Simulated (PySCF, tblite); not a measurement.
# C7H23N2Si4+, a complex of two parts: infrared bands, NMR shifts, interaction energy and core binding energies, part 3 of 4

tblite 0.8.0 and PySCF 2.14.0. Atoms count from 0, parts from 1.

## 5. Counterpoise and decomposition: PBE0-D3(BJ)/def2-SVP

The job: settings as JSON, then the geometry in Å.

```
{"job": {"kind": "inter", "xc": "PBE0", "basis": "def2-SVP", "disp": "d3bj", "pairs": false}, "charge": 1, "multiplicity": 1, "parts": [{"atoms": "0-19", "charge": 0, "multiplicity": 1}, {"atoms": "20-35", "charge": 1, "multiplicity": 1}]}
C      0.566982    -2.711410    -0.946832
Si     0.530072    -0.963556    -1.699631
Si    -0.066585     0.550983    -0.008143
C     -0.084228     2.267405    -0.860243
Si     1.719939     0.596823     1.515098
Si    -2.176266     0.134659     0.928671
H      1.261377    -2.773825    -0.113704
H      0.832483    -3.483027    -1.662476
H     -0.415678    -2.964009    -0.563103
H     -0.225508    -1.066263    -2.952581
H      1.928220    -0.759617    -2.200225
H     -0.293804     3.057417    -0.144760
H     -0.850731     2.319039    -1.628194
H      0.865409     2.502352    -1.333298
H      2.802557     1.517581     1.120527
H      2.406835    -0.716283     1.517341
H      1.416573     0.898722     2.907447
H     -2.556641     1.166759     1.890443
H     -2.125341    -1.154244     1.623323
H     -3.201859     0.052928    -0.110852
C      3.376696    -3.414608    -3.548133
N      3.898471    -2.849826    -2.333951
C      3.935593    -3.453928    -1.116729
C      4.454292    -2.556725    -0.232679
N      4.725989    -1.417184    -0.925562
C      5.283745    -0.216321    -0.367897
C      4.370840    -1.612871    -2.191656
H      4.057029    -3.224687    -4.377385
H      3.252711    -4.488354    -3.427851
H      2.407156    -2.967726    -3.778278
H      3.606299    -4.461023    -0.961791
H      4.648108    -2.651422     0.816049
H      4.554241     0.264265     0.287636
H      5.554052     0.470718    -1.166272
H      6.172775    -0.456834     0.214864
H      4.471853    -0.895846    -2.983091
```

Method: PBE0-D3(BJ)/def2-SVP interaction energy, counterpoise and uncorrected, gas phase.

The program printed:

```text
part 1, own basis, geometry of the cluster
coarse grid: 17352 points
cycle   1  E = -1241.3902746060  dE = -1.916e-01  |g| = 4.072e-01  |ddm| = 3.993e+00
cycle   2  E = -1241.3761419212  dE =  1.413e-02  |g| = 4.616e-01  |ddm| = 8.416e-01
cycle   3  E = -1241.4363013751  dE = -6.016e-02  |g| = 2.192e-02  |ddm| = 4.627e-01
cycle   4  E = -1241.4364339729  dE = -1.326e-04  |g| = 1.087e-02  |ddm| = 4.271e-02
cycle   5  E = -1241.4364747628  dE = -4.079e-05  |g| = 3.012e-03  |ddm| = 1.748e-02
cycle   6  E = -1241.4364773266  dE = -2.564e-06  |g| = 5.472e-04  |ddm| = 3.588e-03
final grid: 145328 points
cycle   7  E = -1241.5897150012  dE = -1.637e-05  |g| = 6.206e-03  |ddm| = 2.362e-02
cycle   8  E = -1241.5897105767  dE =  4.425e-06  |g| = 7.413e-03  |ddm| = 1.232e-02
cycle   9  E = -1241.5897253545  dE = -1.478e-05  |g| = 1.641e-04  |ddm| = 6.836e-03
cycle  10  E = -1241.5897253621  dE = -7.597e-09  |g| = 9.794e-05  |ddm| = 3.664e-04
cycle  11  E = -1241.5897253652  dE = -3.110e-09  |g| = 2.229e-05  |ddm| = 1.316e-04
cycle  12  E = -1241.5897253654  dE = -1.437e-10  |g| = 4.790e-06  |ddm| = 3.090e-05
converged SCF energy = -1241.5897253654

part 2, own basis, geometry of the cluster
coarse grid: 13136 points
cycle   1  E = -304.5879606778  dE =  1.532e+00  |g| = 3.194e-01  |ddm| = 4.125e+00
cycle   2  E = -304.5718638263  dE =  1.610e-02  |g| = 4.245e-01  |ddm| = 7.298e-01
cycle   3  E = -304.6139925461  dE = -4.213e-02  |g| = 4.661e-02  |ddm| = 3.868e-01
cycle   4  E = -304.6143696449  dE = -3.771e-04  |g| = 2.782e-02  |ddm| = 6.659e-02
cycle   5  E = -304.6145523969  dE = -1.828e-04  |g| = 5.687e-03  |ddm| = 2.786e-02
cycle   6  E = -304.6145588949  dE = -6.498e-06  |g| = 1.781e-03  |ddm| = 5.550e-03
final grid: 126376 points
cycle   7  E = -304.6508066940  dE = -3.546e-05  |g| = 6.410e-03  |ddm| = 2.458e-02
cycle   8  E = -304.6508080029  dE = -1.309e-06  |g| = 6.148e-03  |ddm| = 1.213e-02
cycle   9  E = -304.6508177166  dE = -9.714e-06  |g| = 9.319e-04  |ddm| = 6.064e-03
cycle  10  E = -304.6508179037  dE = -1.871e-07  |g| = 2.162e-04  |ddm| = 8.726e-04
cycle  11  E = -304.6508179117  dE = -8.025e-09  |g| = 1.127e-04  |ddm| = 2.350e-04
cycle  12  E = -304.6508179144  dE = -2.713e-09  |g| = 1.521e-05  |ddm| = 9.275e-05
cycle  13  E = -304.6508179145  dE = -5.423e-11  |g| = 5.534e-06  |ddm| = 1.868e-05
converged SCF energy = -304.6508179145

part 1, own basis, relaxed alone
coarse grid: 17352 points
cycle   1  E = -1241.3957899010  dE = -1.881e-01  |g| = 4.013e-01  |ddm| = 3.993e+00
cycle   2  E = -1241.3824781117  dE =  1.331e-02  |g| = 4.528e-01  |ddm| = 8.111e-01
cycle   3  E = -1241.4400672146  dE = -5.759e-02  |g| = 2.262e-02  |ddm| = 4.492e-01
cycle   4  E = -1241.4402043978  dE = -1.372e-04  |g| = 1.171e-02  |ddm| = 4.341e-02
cycle   5  E = -1241.4402504590  dE = -4.606e-05  |g| = 2.918e-03  |ddm| = 1.782e-02
cycle   6  E = -1241.4402528676  dE = -2.409e-06  |g| = 5.315e-04  |ddm| = 3.545e-03
final grid: 145328 points
cycle   7  E = -1241.5937897439  dE = -1.634e-05  |g| = 6.347e-03  |ddm| = 2.427e-02
cycle   8  E = -1241.5937850653  dE =  4.679e-06  |g| = 7.583e-03  |ddm| = 1.250e-02
cycle   9  E = -1241.5938005659  dE = -1.550e-05  |g| = 1.816e-04  |ddm| = 6.994e-03
cycle  10  E = -1241.5938005746  dE = -8.761e-09  |g| = 1.053e-04  |ddm| = 3.683e-04
cycle  11  E = -1241.5938005781  dE = -3.431e-09  |g| = 2.159e-05  |ddm| = 1.353e-04
cycle  12  E = -1241.5938005782  dE = -1.469e-10  |g| = 4.627e-06  |ddm| = 3.254e-05
converged SCF energy = -1241.5938005782

part 2, own basis, relaxed alone
coarse grid: 13136 points
cycle   1  E = -304.5886872979  dE =  1.525e+00  |g| = 3.196e-01  |ddm| = 4.122e+00
cycle   2  E = -304.5728321378  dE =  1.586e-02  |g| = 4.234e-01  |ddm| = 7.301e-01
cycle   3  E = -304.6148174826  dE = -4.199e-02  |g| = 4.575e-02  |ddm| = 3.874e-01
cycle   4  E = -304.6151830611  dE = -3.656e-04  |g| = 2.695e-02  |ddm| = 6.402e-02
cycle   5  E = -304.6153540623  dE = -1.710e-04  |g| = 5.639e-03  |ddm| = 2.705e-02
cycle   6  E = -304.6153604915  dE = -6.429e-06  |g| = 1.713e-03  |ddm| = 5.454e-03
final grid: 126376 points
cycle   7  E = -304.6516387368  dE = -3.625e-05  |g| = 6.324e-03  |ddm| = 2.400e-02
cycle   8  E = -304.6516405129  dE = -1.776e-06  |g| = 5.883e-03  |ddm| = 1.196e-02
cycle   9  E = -304.6516496013  dE = -9.088e-06  |g| = 6.851e-04  |ddm| = 5.850e-03
cycle  10  E = -304.6516496992  dE = -9.798e-08  |g| = 1.865e-04  |ddm| = 6.524e-04
cycle  11  E = -304.6516497064  dE = -7.205e-09  |g| = 3.521e-05  |ddm| = 1.553e-04
cycle  12  E = -304.6516497066  dE = -1.382e-10  |g| = 2.458e-05  |ddm| = 4.831e-05
converged SCF energy = -304.6516497066

cluster
final grid: 271704 points
cycle   1  E = -1546.2460982827  dE = -7.354e-03  |g| = 6.675e-02  |ddm| = 6.295e-01
cycle   2  E = -1546.2462168248  dE = -1.185e-04  |g| = 6.697e-02  |ddm| = 2.580e-01
cycle   3  E = -1546.2479653642  dE = -1.749e-03  |g| = 6.354e-03  |ddm| = 1.253e-01
cycle   4  E = -1546.2479774978  dE = -1.213e-05  |g| = 1.885e-03  |ddm| = 9.566e-03
cycle   5  E = -1546.2479782853  dE = -7.875e-07  |g| = 8.240e-04  |ddm| = 2.725e-03
cycle   6  E = -1546.2479784610  dE = -1.757e-07  |g| = 2.380e-04  |ddm| = 1.063e-03
cycle   7  E = -1546.2479784745  dE = -1.354e-08  |g| = 7.626e-05  |ddm| = 2.973e-04
cycle   8  E = -1546.2479784760  dE = -1.415e-09  |g| = 2.418e-05  |ddm| = 9.585e-05
cycle   9  E = -1546.2479784761  dE = -1.301e-10  |g| = 9.170e-06  |ddm| = 3.105e-05
converged SCF energy = -1546.2479784761

part 1 in the basis of the cluster
final grid: 271704 points
cycle   1  E = -1241.5903365364  dE = -6.271e-04  |g| = 1.718e-03  |ddm| = 1.870e-01
cycle   2  E = -1241.5903386884  dE = -2.152e-06  |g| = 4.850e-04  |ddm| = 7.186e-03
cycle   3  E = -1241.5903387115  dE = -2.312e-08  |g| = 4.704e-04  |ddm| = 1.333e-03
cycle   4  E = -1241.5903387831  dE = -7.162e-08  |g| = 4.746e-05  |ddm| = 6.175e-04
cycle   5  E = -1241.5903387837  dE = -6.462e-10  |g| = 1.609e-05  |ddm| = 7.122e-05
converged SCF energy = -1241.5903387837

part 2 in the basis of the cluster
final grid: 271704 points
cycle   1  E = -304.6514543895  dE = -6.308e-04  |g| = 1.848e-03  |ddm| = 2.024e-01
cycle   2  E = -304.6514562031  dE = -1.814e-06  |g| = 9.182e-04  |ddm| = 8.360e-03
cycle   3  E = -304.6514563159  dE = -1.129e-07  |g| = 6.574e-04  |ddm| = 1.461e-03
cycle   4  E = -304.6514564126  dE = -9.661e-08  |g| = 1.770e-04  |ddm| = 6.651e-04
cycle   5  E = -304.6514564199  dE = -7.339e-09  |g| = 3.241e-05  |ddm| = 1.714e-04
cycle   6  E = -304.6514564201  dE = -2.099e-10  |g| = 1.118e-05  |ddm| = 3.366e-05
converged SCF energy = -304.6514564201

Interaction energy (kcal/mol)
  counterpoise       -8.820
  uncorrected        -9.612
  dispersion part    -4.940
  deformation         3.038
  binding            -5.782

Decomposition of the uncorrected value (kcal/mol)
  electrostatic      -4.420
  Pauli               5.542
  orbital            -5.795
  dispersion         -4.940

Charge of each part in the cluster: 0.027 0.973
```

Run time: 2.1 min. Hardware: 1 thread of AMD EPYC 7R43, shared host; peak memory 1.5 GiB.

Contacts at this geometry (a selection, picked against the atoms' radii; other short pairs can be missing):

```
    atoms  distance (Å)  kind (by distance and angle)  angle (°)
H10···C26          2.59  inside the van der Waals sum          –
```

The decomposition goes in steps from the parts' own densities: electrostatics between them unchanged, then the rise on making their orbitals orthogonal (called Pauli here; it holds the exchange-correlation between the parts too, so it can be small or negative at long range), then orbital relaxation, then the dispersion term. Charges of the parts share the cluster's density out in proportion to the parts' own densities.

The SCF energies in the log hold no dispersion term; the tabulated energies do.

The parts:

```
part                        SMILES  deformation (kcal/mol)  HOMO alone (eV)  charge in the cluster (e)
   1  C[SiH2][Si](C)([SiH3])[SiH3]                    2.52            -7.80                      0.027
   2                Cn1cc[n+](C)c1                    0.52           -12.30                      0.973
```

## 6. Core holes by ΔSCF: SCAN, X2C

The job, as its differences from that of step 5:

```diff
@@ -1,2 +1,2 @@
-{"job": {"kind": "inter", "xc": "PBE0", "basis": "def2-SVP", "disp": "d3bj", "pairs": false}, "charge": 1, "multiplicity": 1, "parts": [{"atoms": "0-19", "charge": 0, "multiplicity": 1}, {"atoms": "20-35", "charge": 1, "multiplicity": 1}]}
+{"job": {"kind": "xps", "holes": 4}, "charge": 1, "multiplicity": 1, "parts": [{"atoms": "0-19", "charge": 0, "multiplicity": 1}, {"atoms": "20-35", "charge": 1, "multiplicity": 1}]}
 C      0.566982    -2.711410    -0.946832
```

Method: delta-SCF UKS SCAN, pcX-2 on the ionised atom, pcseg-1 elsewhere, spin-free X2C.

The program printed:

```text
ground state, core basis on atom 0 (C), 344 functions
  cycle   1  E = -1549.76865992  |g| = 6.58e-01
  cycle   2  E = -1549.64668303  |g| = 9.23e-01
  cycle   3  E = -1549.88055434  |g| = 1.43e-01
  cycle   4  E = -1549.88473003  |g| = 7.68e-02
  cycle   5  E = -1549.88632471  |g| = 1.68e-02
  cycle   6  E = -1549.88639989  |g| = 6.01e-03
  cycle   7  E = -1549.88640913  |g| = 2.61e-03
  cycle   8  E = -1549.88641111  |g| = 1.12e-03
  cycle   9  E = -1549.88641055  |g| = 4.53e-04
  E(ground) = -1550.03773070 Eh
hole in C 1s of atom 0
  cycle   1  E = -1538.55549088  |g| = 1.51e+00
  cycle   2  E = -1537.92494234  |g| = 1.76e+00
  cycle   3  E = -1539.08297543  |g| = 3.32e-01
  cycle   4  E = -1539.11527077  |g| = 1.80e-01
  cycle   5  E = -1539.13218150  |g| = 7.15e-02
  cycle   6  E = -1539.13407493  |g| = 3.35e-02
  cycle   7  E = -1539.13464545  |g| = 8.72e-03
  cycle   8  E = -1539.13468201  |g| = 3.88e-03
  cycle   9  E = -1539.13468702  |g| = 1.83e-03
  cycle  10  E = -1539.13468897  |g| = 7.19e-04
  cycle  11  E = -1539.13469171  |g| = 3.26e-04
  E(ion) = -1539.28474532 Eh   <S^2> = 0.7671   hole on atom = 1.000   binding energy = 292.604 eV
ground state, core basis on atom 1 (Si), 355 functions
  cycle   1  E = -1549.97987444  |g| = 2.86e-01
  cycle   2  E = -1549.97987871  |g| = 3.66e-02
  cycle   3  E = -1549.97973993  |g| = 3.58e-02
  cycle   4  E = -1549.98004226  |g| = 8.56e-03
  cycle   5  E = -1549.98006707  |g| = 1.37e-03
  cycle   6  E = -1549.98006376  |g| = 3.57e-04
  E(ground) = -1550.08983302 Eh
hole in Si 2p of atom 1
  cycle   1  E = -1545.61825612  |g| = 1.24e+00
  cycle   2  E = -1545.07571137  |g| = 1.36e+00
  cycle   3  E = -1545.85288941  |g| = 3.67e-01
  cycle   4  E = -1545.95444515  |g| = 1.32e-01
  cycle   5  E = -1545.96259475  |g| = 8.26e-02
  cycle   6  E = -1545.96605235  |g| = 2.42e-02
  cycle   7  E = -1545.96635247  |g| = 8.21e-03
  cycle   8  E = -1545.96637908  |g| = 4.51e-03
  cycle   9  E = -1545.96638692  |g| = 1.30e-03
  cycle  10  E = -1545.96638846  |g| = 4.79e-04
  E(ion) = -1546.08644954 Eh   <S^2> = 0.7524   hole on atom = 1.002   binding energy = 108.938 eV
  2p3/2 = 108.710 eV   2p1/2 = 109.333 eV
ground state, core basis on atom 2 (Si), 355 functions
  cycle   1  E = -1549.97836619  |g| = 2.86e-01
  cycle   2  E = -1549.97841947  |g| = 3.01e-02
  cycle   3  E = -1549.97834841  |g| = 2.74e-02
  cycle   4  E = -1549.97856464  |g| = 7.55e-03
  cycle   5  E = -1549.97858289  |g| = 2.84e-03
  cycle   6  E = -1549.97858866  |g| = 4.03e-04
  E(ground) = -1550.08840310 Eh
hole in Si 2p of atom 2
  cycle   1  E = -1545.62284802  |g| = 1.25e+00
  cycle   2  E = -1545.13687762  |g| = 1.35e+00
  cycle   3  E = -1545.89055200  |g| = 3.38e-01
  cycle   4  E = -1545.97231970  |g| = 1.10e-01
  cycle   5  E = -1545.97845329  |g| = 6.33e-02
  cycle   6  E = -1545.98043102  |g| = 1.56e-02
  cycle   7  E = -1545.98053103  |g| = 6.65e-03
  cycle   8  E = -1545.98055418  |g| = 1.33e-03
  cycle   9  E = -1545.98055517  |g| = 5.72e-04
  cycle  10  E = -1545.98055450  |g| = 3.75e-04
  E(ion) = -1546.10127447 Eh   <S^2> = 0.7526   hole on atom = 1.002   binding energy = 108.495 eV
  2p3/2 = 108.299 eV   2p1/2 = 108.922 eV
ground state, core basis on atom 26 (C), 344 functions
  cycle   1  E = -1549.88952556  |g| = 5.85e-02
  cycle   2  E = -1549.88946126  |g| = 2.47e-02
  cycle   3  E = -1549.88941601  |g| = 2.82e-02
  cycle   4  E = -1549.88962047  |g| = 4.95e-03
  cycle   5  E = -1549.88962753  |g| = 1.19e-03
  cycle   6  E = -1549.88962527  |g| = 3.72e-04
  E(ground) = -1550.04154497 Eh
hole in C 1s of atom 26
  cycle   1  E = -1538.39170647  |g| = 1.52e+00
  cycle   2  E = -1520.97307803  |g| = 4.46e+00
  cycle   3  E = -1538.47020630  |g| = 9.42e-01
  cycle   4  E = -1538.22697498  |g| = 9.58e-01
  cycle   5  E = -1538.93281393  |g| = 2.62e-01
  cycle   6  E = -1538.97573566  |g| = 1.29e-01
  cycle   7  E = -1538.92745923  |g| = 2.51e-01
  cycle   8  E = -1538.98551418  |g| = 4.62e-02
  cycle   9  E = -1538.88884239  |g| = 2.80e-01
  cycle  10  E = -1538.97034747  |g| = 1.25e-01
  cycle  11  E = -1538.98390283  |g| = 6.23e-02
  cycle  12  E = -1538.98819510  |g| = 1.47e-02
  cycle  13  E = -1538.98827386  |g| = 1.20e-02
  cycle  14  E = -1538.98843122  |g| = 5.15e-03
  cycle  15  E = -1538.98843849  |g| = 4.45e-03
  cycle  16  E = -1538.98845484  |g| = 2.38e-03
  cycle  17  E = -1538.98845952  |g| = 8.27e-04
  cycle  18  E = -1538.98846111  |g| = 5.25e-04
  cycle  19  E = -1538.98846300  |g| = 2.74e-04
  E(ion) = -1539.13859485 Eh   <S^2> = 0.9155   hole on atom = 1.000   binding energy = 296.684 eV

== part 1 alone, relaxed ==
ground state, core basis on atom 0 (C), 201 functions
  cycle   1  E = -1244.66331194  |g| = 5.55e-01
  cycle   2  E = -1244.58634301  |g| = 7.47e-01
  cycle   3  E = -1244.74591428  |g| = 4.31e-02
  cycle   4  E = -1244.74652485  |g| = 1.68e-02
  cycle   5  E = -1244.74662405  |g| = 8.04e-03
  cycle   6  E = -1244.74664708  |g| = 2.75e-03
  cycle   7  E = -1244.74664746  |g| = 5.56e-04
  cycle   8  E = -1244.74664978  |g| = 1.52e-04
  E(ground) = -1244.87745011 Eh
hole in C 1s of atom 0
  cycle   1  E = -1233.51989010  |g| = 1.51e+00
  cycle   2  E = -1232.96034079  |g| = 1.72e+00
  cycle   3  E = -1234.05085247  |g| = 3.12e-01
  cycle   4  E = -1234.08384721  |g| = 1.26e-01
  cycle   5  E = -1234.09274575  |g| = 4.66e-02
  cycle   6  E = -1234.09394767  |g| = 7.50e-03
  cycle   7  E = -1234.09397351  |g| = 3.92e-03
  cycle   8  E = -1234.09398378  |g| = 1.30e-03
  cycle   9  E = -1234.09398757  |g| = 6.24e-04
  cycle  10  E = -1234.09398669  |g| = 1.96e-04
  E(ion) = -1234.22356144 Eh   <S^2> = 0.7668   hole on atom = 1.000   binding energy = 289.907 eV
ground state, core basis on atom 1 (Si), 212 functions
  cycle   1  E = -1244.83997774  |g| = 2.86e-01
  cycle   2  E = -1244.84000109  |g| = 3.42e-02
  cycle   3  E = -1244.83990675  |g| = 3.14e-02
  cycle   4  E = -1244.84013099  |g| = 8.32e-03
  cycle   5  E = -1244.84014742  |g| = 9.25e-04
  cycle   6  E = -1244.84014790  |g| = 1.76e-04
  E(ground) = -1244.92948239 Eh
hole in Si 2p of atom 1
  cycle   1  E = -1240.58269554  |g| = 1.24e+00
  cycle   2  E = -1240.21408731  |g| = 1.25e+00
  cycle   3  E = -1240.84042585  |g| = 3.21e-01
  cycle   4  E = -1240.91733974  |g| = 1.06e-01
  cycle   5  E = -1240.92471495  |g| = 3.66e-02
  cycle   6  E = -1240.92551578  |g| = 9.20e-03
  cycle   7  E = -1240.92555749  |g| = 3.76e-03
  cycle   8  E = -1240.92556761  |g| = 9.47e-04
  cycle   9  E = -1240.92556782  |g| = 3.83e-04
  E(ion) = -1241.02570192 Eh   <S^2> = 0.7522   hole on atom = 1.002   binding energy = 106.227 eV
  2p3/2 = 106.011 eV   2p1/2 = 106.634 eV
ground state, core basis on atom 2 (Si), 212 functions
  cycle   1  E = -1244.83891243  |g| = 2.86e-01
  cycle   2  E = -1244.83897508  |g| = 2.95e-02
  cycle   3  E = -1244.83892947  |g| = 2.55e-02
  cycle   4  E = -1244.83912298  |g| = 6.43e-03
  cycle   5  E = -1244.83913371  |g| = 9.90e-04
  cycle   6  E = -1244.83913487  |g| = 2.01e-04
  E(ground) = -1244.92809474 Eh
hole in Si 2p of atom 2
  cycle   1  E = -1240.57722512  |g| = 1.25e+00
  cycle   2  E = -1240.12079594  |g| = 1.34e+00
  cycle   3  E = -1240.84924944  |g| = 3.28e-01
  cycle   4  E = -1240.92672068  |g| = 1.01e-01
  cycle   5  E = -1240.93348826  |g| = 2.89e-02
  cycle   6  E = -1240.93397111  |g| = 6.53e-03
  cycle   7  E = -1240.93399453  |g| = 2.16e-03
  cycle   8  E = -1240.93399512  |g| = 6.01e-04
  cycle   9  E = -1240.93399611  |g| = 3.92e-04
  E(ion) = -1241.03390517 Eh   <S^2> = 0.7528   hole on atom = 1.002   binding energy = 105.966 eV
  2p3/2 = 105.755 eV   2p1/2 = 106.378 eV

== part 2 alone, relaxed ==
ground state, core basis on atom 6 (C), 174 functions
  cycle   1  E = -305.12892952  |g| = 3.49e-01
  cycle   2  E = -305.09129608  |g| = 5.09e-01
  cycle   3  E = -305.15614077  |g| = 1.19e-01
  cycle   4  E = -305.15942726  |g| = 4.33e-02
  cycle   5  E = -305.15985218  |g| = 1.37e-02
  cycle   6  E = -305.15989309  |g| = 3.91e-03
  cycle   7  E = -305.15989469  |g| = 7.04e-04
  cycle   8  E = -305.15989566  |g| = 3.46e-04
  E(ground) = -305.17777926 Eh
hole in C 1s of atom 6
  cycle   1  E = -293.64572965  |g| = 1.52e+00
  cycle   2  E = -292.41162522  |g| = 2.17e+00
  cycle   3  E = -294.05918919  |g| = 5.78e-01
  cycle   4  E = -294.11309941  |g| = 4.61e-01
  cycle   5  E = -294.22653754  |g| = 8.40e-02
  cycle   6  E = -294.22913958  |g| = 2.48e-02
  cycle   7  E = -294.22944225  |g| = 7.03e-03
  cycle   8  E = -294.22946574  |g| = 3.49e-03
  cycle   9  E = -294.22947127  |g| = 2.36e-03
  cycle  10  E = -294.22947224  |g| = 1.59e-03
  cycle  11  E = -294.22947494  |g| = 3.47e-04
  E(ion) = -294.24560370 Eh   <S^2> = 0.7765   hole on atom = 1.000   binding energy = 297.480 eV
```

Run time: 3.4 min. Hardware: 1 thread of AMD EPYC 7R43, shared host; peak memory 1.7 GiB.

Binding energies by hole, beside the orbital energy of the ground state; the difference holds orbital relaxation and, for a density functional, its self-interaction error:

```
       hole  stands for                   environment  ΔSCF (eV; 2p as the shell's mean)  −ε (eV)   ⟨S²⟩
  C1s on C0          C0      carbon bonded to Si, 3 H                             292.60    276.0  0.767
Si2p on Si1         Si1  silicon bonded to C, Si, 2 H                             108.92     98.7  0.752
Si2p on Si2         Si2     silicon bonded to C, 3 Si                             108.51     98.6  0.753
 C1s on C26         C26       carbon bonded to 2 N, H                  296.68 (doubtful)    280.5  0.915
```

Doubtful: the ion did not converge, its hole moved, or its ⟨S²⟩ is well above 0.75.

With the spin-orbit splitting: Si1 2p3/2 108.71, 2p1/2 109.33 eV; Si2 2p3/2 108.30, 2p1/2 108.92 eV. The table gives each 2p level as the mean over the whole 2p shell (two parts 2p3/2, one part 2p1/2), which differs a little from the single hole in the log.

Against the parts alone, each relaxed by itself:

```
       hole  alone (eV)  in the cluster  change (eV)
  C1s on C0      289.91          292.60        +2.70
Si2p on Si1      106.22          108.92        +2.70
Si2p on Si2      105.96          108.51        +2.54
```

(Part 3 of 4 ends here.)
